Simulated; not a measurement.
# CH5ClO2Si: two torsions

Aim: map the energy of CH₅ClO₂Si, SMILES OC(O)([SiH3])Cl over two coordinates, and find its wells, ridges and stiffness.

Computed with an electronic-structure code. Level: RKS PBE0-D4/def2-SVP.

## Step 1: Where the work starts

SMILES `OC(O)([SiH3])Cl`, 10 atoms, charge 0, spin multiplicity 1.

Atoms are counted from 1 here; the program's logs count them from 0.

Bond lengths: O1–C2 1.375 Å, O1–H6 0.981 Å, C2–O3 1.379 Å, C2–Si4 1.931 Å, C2–Cl5 1.912 Å, O3–H7 0.981 Å, Si4–H8 1.503 Å, Si4–H9 1.498 Å, Si4–H10 1.498 Å. Angles: C2–O1–H6 109.3°, O1–C2–O3 115.9°, O1–C2–Si4 109.6°, O1–C2–Cl5 107.9°, O3–C2–Si4 109.9°, O3–C2–Cl5 107.2°, Si4–C2–Cl5 105.9°, C2–O3–H7 109.1°, C2–Si4–H8 108.4°, C2–Si4–H9 108.5°, C2–Si4–H10 108.3°, H8–Si4–H9 110.2°, H8–Si4–H10 110.2°, H9–Si4–H10 111.1°.

As a file:

```
O    -0.9531    1.2218   -0.3963
C     0.1273    0.3803   -0.2686
O     0.6852   -0.0664   -1.4481
Si   -0.3522   -1.1247    0.8420
Cl    1.4948    1.3196    0.6820
H    -0.6752    2.0368   -0.8666
H     1.1770    0.6701   -1.8693
H    -1.4105   -1.9208    0.1318
H    -0.8821   -0.6057    2.1437
H     0.8719   -1.9619    1.0524
```

This geometry comes from a loose relaxation at PBE in a small basis, which is not shown.

## Step 2: Relaxing the molecule

input.yaml reads:

```yaml
crystal:
  periodic: [false, false, false]
  atoms:
    - { symbol: O, position_ang: [-0.953096, 1.221821, -0.396304] }
    - { symbol: C, position_ang: [0.127252, 0.380266, -0.268602] }
    - { symbol: O, position_ang: [0.685189, -0.066417, -1.448094] }
    - { symbol: Si, position_ang: [-0.352232, -1.1247, 0.842043] }
    - { symbol: Cl, position_ang: [1.494784, 1.319559, 0.682046] }
    - { symbol: H, position_ang: [-0.675227, 2.036784, -0.866604] }
    - { symbol: H, position_ang: [1.177018, 0.67005, -1.869291] }
    - { symbol: H, position_ang: [-1.410477, -1.920831, 0.131813] }
    - { symbol: H, position_ang: [-0.882069, -0.605715, 2.14367] }
    - { symbol: H, position_ang: [0.871858, -1.961916, 1.052421] }
basis:
  gaussian: { orbitals: def2-SVP }
hamiltonian:
  xc: pbe0
  dispersion: d4
output:
  forces: true
relax:
  f_tol: 0.003
  max_steps: 120
```

Launch:

```
dft run input.yaml --threads 1 --pin off --max-ram 2560MiB --backend cpu --events-out ev --progress --plain --runs-dir out
```

The program printed (excerpt; [...] marks lines left out):

```text
Warning: RAYON_NUM_THREADS=1 ignored (pool sized by the plan → 1); use --threads N
[...]
Functional definition: PBE0
[...]
1075 factors; integrals over basis functions are off by at most 2.7e-4 eV
[...]
mean field -25589.02507268 eV, -940.3793265568 hartree, gradient 6.3e-5 eV, S^2 0.000000; 0 other end points of the search recorded, 0 dependent functions left out
[...]
reference -25589.02509788 eV, -940.3793274829 hartree; 29, 29 occupied and 74, 74 virtual orbitals, 1075 factors
relax step   1: F+E_penalty+E_count = -25589.22273871 eV  Δ(F+E_penalty+E_count) = +0.000e0 eV  max|allowed force component| = 7.691e-1 eV/Å  Δτ_max = 0.0000 Å  (25 SCF iters, accepted)
[...]
relax step   4: F+E_penalty+E_count = -25589.25365648 eV  Δ(F+E_penalty+E_count) = -6.578e-4 eV  max|allowed force component| = 5.280e-2 eV/Å  Δτ_max = 0.0056 Å  (23 SCF iters, accepted)
[...]
relax step   7: F+E_penalty+E_count = -25589.25405701 eV  Δ(F+E_penalty+E_count) = -1.483e-4 eV  max|allowed force component| = 7.234e-3 eV/Å  Δτ_max = 0.0195 Å  (28 SCF iters, accepted)
[...]
relax step  10: F+E_penalty+E_count = -25589.25414582 eV  Δ(F+E_penalty+E_count) = -1.698e-5 eV  max|allowed force component| = 6.821e-3 eV/Å  Δτ_max = 0.0056 Å  (23 SCF iters, accepted)
[...]
relax step  11: F+E_penalty+E_count = -25589.25415155 eV  Δ(F+E_penalty+E_count) = -5.727e-6 eV  max|allowed force component| = 3.086e-3 eV/Å  Δτ_max = 0.0031 Å  (23 SCF iters, accepted)
[...]
relax step  12: F+E_penalty+E_count = -25589.25415355 eV  Δ(F+E_penalty+E_count) = -2.004e-6 eV  max|allowed force component| = 1.797e-3 eV/Å  Δτ_max = 0.0040 Å  (23 SCF iters, accepted)
1075 factors; integrals over basis functions are off by at most 2.6e-4 eV
[...]
mean field -25589.05562792 eV, -940.3804494410 hartree, gradient 9.6e-6 eV, S^2 0.000000; 1 other end points of the search recorded, 0 dependent functions left out
[...]
reference -25589.05565295 eV, -940.3804503612 hartree; 29, 29 occupied and 74, 74 virtual orbitals, 1075 factors
Total energy: -25589.25417859 eV, -940.3877460437 hartree
Atom 0 at    -0.934749     1.200167    -0.421475 Å, force    -0.000664     0.001488    -0.000609 eV/Å
Atom 1 at     0.144006     0.376207    -0.263074 Å, force     0.001797     0.000507     0.001364 eV/Å
Atom 2 at     0.705886    -0.077018    -1.423612 Å, force     0.000741     0.000573    -0.001210 eV/Å
Atom 3 at    -0.348537    -1.119251     0.836755 Å, force     0.000233     0.001212    -0.001124 eV/Å
Atom 4 at     1.455142     1.325197     0.673387 Å, force    -0.000888    -0.000478    -0.000790 eV/Å
Atom 5 at    -0.654319     2.042244    -0.808479 Å, force     0.000038    -0.000944     0.000447 eV/Å
Atom 6 at     1.129769     0.655272    -1.894328 Å, force    -0.000644    -0.000652     0.000709 eV/Å
Atom 7 at    -1.396137    -1.903238     0.120796 Å, force    -0.000240    -0.000782     0.000558 eV/Å
Atom 8 at    -0.881071    -0.596488     2.124181 Å, force    -0.000107    -0.000536     0.000255 eV/Å
Atom 9 at     0.863008    -1.954192     1.058947 Å, force    -0.000266    -0.000388     0.000398 eV/Å
Dipole moment:    -0.001561     0.234234    -0.302034 e Å
```

Wall time 58 s (1 thread of Arm Neoverse V2, shared host); peak memory 0.22 GiB.

Energy and force along the way:

| step | energy from step 1 (eV) | largest force component (eV/Å) |
| --- | --- | --- |
| 1 | 0.0000 | 0.7691 |
| 2 | -0.0259 | 0.2114 |
| 3 | -0.0303 | 0.1149 |
| 4 | -0.0309 | 0.0528 |
| 5 | -0.0300 | 0.2382 |
| 6 | -0.0312 | 0.0128 |
| 7 | -0.0313 | 0.0072 |
| 8 | -0.0313 | 0.0416 |
| 9 | -0.0314 | 0.0196 |
| 10 | -0.0314 | 0.0068 |
| 11 | -0.0314 | 0.0031 |
| 12 | -0.0314 | 0.0018 |

Bonds that changed most:

| bond | before (Å) | after (Å) | change (Å) |
| --- | --- | --- | --- |
| C2–Cl5 | 1.912 | 1.870 | -0.042 |
| O1–H6 | 0.981 | 0.968 | -0.013 |
| O3–H7 | 0.981 | 0.968 | -0.012 |
| C2–O3 | 1.379 | 1.367 | -0.012 |
| Si4–H8 | 1.503 | 1.492 | -0.011 |
| C2–Si4 | 1.931 | 1.921 | -0.010 |
| Si4–H9 | 1.498 | 1.488 | -0.010 |
| Si4–H10 | 1.498 | 1.488 | -0.010 |

## Step 3: Setting up the map

The axes are (1) dihedral Si4–C2–O3–H7: 10 values from −180 to 144 °, periodic; (2) dihedral H6–O1–C2–Si4: 10 values from −180 to 144 °, periodic.

Nothing else is relaxed (all other coordinates rigid). Energies count from the relaxed molecule at the same level. Points are written as (first, second).

Below, 3 of the grid's runs; all are launched alike.

## Step 4: Grid point (108°, −36°)

input.yaml reads:

```yaml
crystal:
  periodic: [false, false, false]
  atoms:
    - { symbol: O, position_ang: [-0.934749, 1.200167, -0.421475] }
    - { symbol: C, position_ang: [0.144006, 0.376207, -0.263074] }
    - { symbol: O, position_ang: [0.815147, 0.516431, 0.919245] }
    - { symbol: Si, position_ang: [1.363078, 0.629082, -1.725447] }
    - { symbol: Cl, position_ang: [-0.464833, -1.388706, -0.36804] }
    - { symbol: H, position_ang: [-0.654319, 2.042244, -0.808479] }
    - { symbol: H, position_ang: [0.563357, 1.348125, 1.34631] }
    - { symbol: H, position_ang: [1.871961, 2.030223, -1.675048] }
    - { symbol: H, position_ang: [0.624697, 0.390737, -2.995221] }
    - { symbol: H, position_ang: [2.484911, -0.336151, -1.570044] }
basis:
  gaussian: { orbitals: def2-SVP }
hamiltonian:
  xc: pbe0
  dispersion: d4
output:
  forces: true
```

Launch:

```
dft run input.yaml --threads 1 --pin off --max-ram 2560MiB --backend cpu --events-out ev --progress --plain --runs-dir out
```

The program printed (excerpt; [...] marks lines left out):

```text
Warning: RAYON_NUM_THREADS=1 ignored (pool sized by the plan → 1); use --threads N
[...]
[... 1 set-up line as earlier in the session ...]
[...]
987 factors; integrals over basis functions are off by at most 1.2e-3 eV
[...]
mean field -25588.65743438 eV, -940.3658160986 hartree, gradient 2.7e-5 eV, S^2 0.000000; 0 other end points of the search recorded, 0 dependent functions left out
[...]
reference -25588.65745819 eV, -940.3658169736 hartree; 29, 29 occupied and 74, 74 virtual orbitals, 987 factors
Total energy: -25588.85730751 eV, -940.3731613006 hartree
Atom 0 at    -0.934749     1.200167    -0.421475 Å, force    -0.669206     0.369485     0.640854 eV/Å
Atom 1 at     0.144006     0.376207    -0.263074 Å, force     0.519482    -0.423986    -1.112206 eV/Å
Atom 2 at     0.815147     0.516431     0.919245 Å, force     0.051393     0.164972     0.625424 eV/Å
Atom 3 at     1.363078     0.629082    -1.725447 Å, force     0.149191    -0.870049    -0.043471 eV/Å
Atom 4 at    -0.464833    -1.388706    -0.368040 Å, force     0.179805     0.874091     0.099401 eV/Å
Atom 5 at    -0.654319     2.042244    -0.808479 Å, force    -0.035746    -0.214675    -0.008824 eV/Å
Atom 6 at     0.563357     1.348125     1.346310 Å, force    -0.246595    -0.231049    -0.075446 eV/Å
Atom 7 at     1.871961     2.030223    -1.675048 Å, force    -0.065282     0.157405     0.054214 eV/Å
Atom 8 at     0.624697     0.390737    -2.995221 Å, force     0.026592     0.090119    -0.102681 eV/Å
Atom 9 at     2.484911    -0.336151    -1.570044 Å, force     0.090365     0.083689    -0.077265 eV/Å
Dipole moment:     0.160674     0.762757    -0.053062 e Å
```

Wall time 4 s (1 thread of Arm Neoverse V2, shared host); peak memory 0.2 GiB.

That is 38.3 kJ/mol from the zero.

## Step 5: Grid point (−36°, 144°)

input.yaml reads:

```yaml
crystal:
  periodic: [false, false, false]
  atoms:
    - { symbol: O, position_ang: [-0.934749, 1.200167, -0.421475] }
    - { symbol: C, position_ang: [0.144006, 0.376207, -0.263074] }
    - { symbol: O, position_ang: [0.392072, -0.466112, -1.310419] }
    - { symbol: Si, position_ang: [-0.064208, -0.648767, 1.347731] }
    - { symbol: Cl, position_ang: [1.654797, 1.452203, -0.025667] }
    - { symbol: H, position_ang: [-0.654319, 2.042244, -0.808479] }
    - { symbol: H, position_ang: [0.940005, -1.208122, -1.015989] }
    - { symbol: H, position_ang: [-1.263346, -1.522687, 1.195977] }
    - { symbol: H, position_ang: [-0.251434, 0.296563, 2.481591] }
    - { symbol: H, position_ang: [1.159066, -1.474741, 1.536678] }
basis:
  gaussian: { orbitals: def2-SVP }
hamiltonian:
  xc: pbe0
  dispersion: d4
output:
  forces: true
```

Launch:

```
dft run input.yaml --threads 1 --pin off --max-ram 2560MiB --backend cpu --events-out ev --progress --plain --runs-dir out
```

The program printed (excerpt; [...] marks lines left out):

```text
Warning: RAYON_NUM_THREADS=1 ignored (pool sized by the plan → 1); use --threads N
[...]
[... 1 set-up line as earlier in the session ...]
[...]
988 factors; integrals over basis functions are off by at most 1.2e-3 eV
[...]
mean field -25588.89346340 eV, -940.3744900050 hartree, gradient 5.4e-5 eV, S^2 0.000000; 0 other end points of the search recorded, 0 dependent functions left out
[...]
reference -25588.89348719 eV, -940.3744908791 hartree; 29, 29 occupied and 74, 74 virtual orbitals, 988 factors
Total energy: -25589.09343170 eV, -940.3818387046 hartree
Atom 0 at    -0.934749     1.200167    -0.421475 Å, force     0.236806    -0.292242    -0.374944 eV/Å
Atom 1 at     0.144006     0.376207    -0.263074 Å, force     0.340272    -0.414432     0.867921 eV/Å
Atom 2 at     0.392072    -0.466112    -1.310419 Å, force    -0.455115     0.242212    -0.728729 eV/Å
Atom 3 at    -0.064208    -0.648767     1.347731 Å, force    -0.247308     0.499080     0.341346 eV/Å
Atom 4 at     1.654797     1.452203    -0.025667 Å, force     0.028495     0.100297     0.090848 eV/Å
Atom 5 at    -0.654319     2.042244    -0.808479 Å, force     0.022838    -0.181013    -0.154328 eV/Å
Atom 6 at     0.940005    -1.208122    -1.015989 Å, force    -0.048028     0.285362    -0.046783 eV/Å
Atom 7 at    -1.263346    -1.522687     1.195977 Å, force     0.026851    -0.054500    -0.020337 eV/Å
Atom 8 at    -0.251434     0.296563     2.481591 Å, force     0.026748    -0.080248     0.087077 eV/Å
Atom 9 at     1.159066    -1.474741     1.536678 Å, force     0.068443    -0.104516    -0.062071 eV/Å
Dipole moment:     0.026907    -0.186408     0.054994 e Å
```

Run time: 4.1 s. Hardware: 1 thread of Arm Neoverse V2, shared host; peak memory 0.2 GiB.

On the map this point reads 15.5 kJ/mol.

## Step 6: The run at (−144°, −180°)

input.yaml reads:

```yaml
crystal:
  periodic: [false, false, false]
  atoms:
    - { symbol: O, position_ang: [-0.934749, 1.200167, -0.421475] }
    - { symbol: C, position_ang: [0.144006, 0.376207, -0.263074] }
    - { symbol: O, position_ang: [0.861016, 0.130545, -1.400403] }
    - { symbol: Si, position_ang: [-0.428923, -1.288287, 0.504929] }
    - { symbol: Cl, position_ang: [1.294953, 1.173699, 0.97626] }
    - { symbol: H, position_ang: [-0.654319, 2.042244, -0.808479] }
    - { symbol: H, position_ang: [1.58094, 0.772696, -1.483161] }
    - { symbol: H, position_ang: [-1.351642, -1.956244, -0.457942] }
    - { symbol: H, position_ang: [-1.135, -0.994817, 1.781514] }
    - { symbol: H, position_ang: [0.773978, -2.131886, 0.740952] }
basis:
  gaussian: { orbitals: def2-SVP }
hamiltonian:
  xc: pbe0
  dispersion: d4
output:
  forces: true
```

Launch:

```
dft run input.yaml --threads 1 --pin off --max-ram 2560MiB --backend cpu --events-out ev --progress --plain --runs-dir out
```

The program printed (excerpt; [...] marks lines left out):

```text
Warning: RAYON_NUM_THREADS=1 ignored (pool sized by the plan → 1); use --threads N
[...]
[... 1 set-up line as earlier in the session ...]
[...]
989 factors; integrals over basis functions are off by at most 1.4e-3 eV
[...]
mean field -25589.04454185 eV, -940.3800420355 hartree, gradient 3.0e-5 eV, S^2 0.000000; 0 other end points of the search recorded, 0 dependent functions left out
[...]
reference -25589.04456672 eV, -940.3800429497 hartree; 29, 29 occupied and 74, 74 virtual orbitals, 989 factors
Total energy: -25589.24316868 eV, -940.3873414369 hartree
Atom 0 at    -0.934749     1.200167    -0.421475 Å, force     0.086824    -0.158474    -0.089535 eV/Å
Atom 1 at     0.144006     0.376207    -0.263074 Å, force    -0.304575     0.076762     0.325297 eV/Å
Atom 2 at     0.861016     0.130545    -1.400403 Å, force     0.240550     0.117737    -0.213450 eV/Å
Atom 3 at    -0.428923    -1.288287     0.504929 Å, force    -0.074468     0.057152     0.050946 eV/Å
Atom 4 at     1.294953     1.173699     0.976260 Å, force     0.097199    -0.057195    -0.046803 eV/Å
Atom 5 at    -0.654319     2.042244    -0.808479 Å, force     0.039255    -0.004169    -0.021332 eV/Å
Atom 6 at     1.580940     0.772696    -1.483161 Å, force    -0.089827    -0.002896    -0.014157 eV/Å
Atom 7 at    -1.351642    -1.956244    -0.457942 Å, force     0.009020    -0.005677    -0.006640 eV/Å
Atom 8 at    -1.135000    -0.994817     1.781514 Å, force    -0.015498    -0.034151     0.018195 eV/Å
Atom 9 at     0.773978    -2.131886     0.740952 Å, force     0.011519     0.010912    -0.002521 eV/Å
Dipole moment:     0.114379     0.226796    -0.250990 e Å
```

Wall time 4 s (1 thread of Arm Neoverse V2, shared host); peak memory 0.2 GiB.

On the map this point reads 1.1 kJ/mol.

## Step 7: The map

100 points were computed. Energies in kJ/mol, from the relaxed molecule at the same level:

```tsv
dihedral H6–O1–C2–Si4 (°) ↓, dihedral Si4–C2–O3–H7 (°) →	−180	−144	−108	−72	−36	0	36	72	108	144
144	1.1	7.6	15.7	14.0	15.5	23.1	22.8	19.3	14.1	5.6
108	4.1	15.7	28.2	26.7	25.5	31.3	31.8	28.9	20.9	8.0
72	3.6	14.0	26.7	27.8	28.9	34.1	32.6	28.9	21.8	8.8
36	8.6	15.5	25.5	28.9	34.8	41.6	37.8	31.6	25.1	14.3
0	16.8	23.1	31.3	34.1	41.6	51.0	48.2	41.4	33.4	22.1
−36	15.2	22.8	31.8	32.6	37.8	48.2	49.9	47.1	38.3	22.3
−72	13.0	19.3	28.9	28.9	31.6	41.4	47.1	51.3	46.3	25.8
−108	14.4	14.2	20.9	21.8	25.1	33.4	38.3	46.3	50.6	33.3
−144	10.6	5.6	8.0	8.8	14.3	22.1	22.3	25.7	33.3	26.8
−180	2.1	1.1	4.1	3.5	8.6	16.8	15.2	13.0	14.4	10.6
```

On the same grid, largest force on an atom (eV/Å):

```
dihedral H6–O1–C2–Si4 (°) ↓, dihedral Si4–C2–O3–H7 (°) →  −180  −144  −108   −72   −36     0    36    72   108   144
                                                     144  0.46  0.42  0.99  1.10  1.02  0.98  0.97  1.05  0.85  0.50
                                                     108  1.05  1.00  1.38  1.54  1.53  1.49  1.41  1.41  1.25  1.07
                                                      72  1.04  1.10  1.54  1.70  1.68  1.63  1.56  1.57  1.38  1.10
                                                      36  0.88  1.02  1.53  1.68  1.64  1.59  1.55  1.59  1.38  0.97
                                                       0  0.89  0.98  1.48  1.62  1.59  1.54  1.52  1.56  1.34  0.92
                                                     −36  0.89  0.97  1.41  1.56  1.55  1.52  1.49  1.51  1.30  0.97
                                                     −72  1.09  1.05  1.41  1.57  1.59  1.56  1.51  1.49  1.29  1.09
                                                    −108  0.83  0.85  1.25  1.38  1.38  1.34  1.30  1.29  1.05  0.83
                                                    −144  0.43  0.50  1.06  1.09  0.97  0.92  0.97  1.09  0.83  0.56
                                                    −180  0.20  0.45  1.04  1.03  0.88  0.89  0.89  1.09  0.82  0.43
```

Energy (kJ/mol) at eleven even steps along the easiest path on the interpolated surface, from its minimum near (−144°, −180°): 0.3, 2.1, 3.6, 4.4, 11.4, 17.2, 13.9, 13.0, 10.8, 4.0, 0.3.

## Step 8: What came out

```
                       quantity                                                                    value
                   lowest point                                               (−144°, −180°), 1.1 kJ/mol
         highest computed point                                (72°, −72°), 50.2 kJ/mol above the lowest
largest force on an atom (eV/Å)  0.20 at (−180°, −180°) to 1.70 at (−72°, 72°); 0.45 at the lowest point
        time for the whole task                                         8.2 min on 1 thread, shared host
```

What this shows: The lowest computed point is at (−144°, −180°), 1.1 kJ/mol from the relaxed molecule at the same level. The highest computed point, (72°, −72°), lies 50.2 kJ/mol above the lowest. On the interpolated surface the easiest way out of the lowest well to its copy in the next cell or period passes a barrier of about 17 kJ/mol. Round the minimum the valley is strongly tilted: raising dihedral Si4–C2–O3–H7 shifts the best value of dihedral H6–O1–C2–Si4 upwards (coupling k₁₂/√(k₁₁k₂₂) about −0.8).
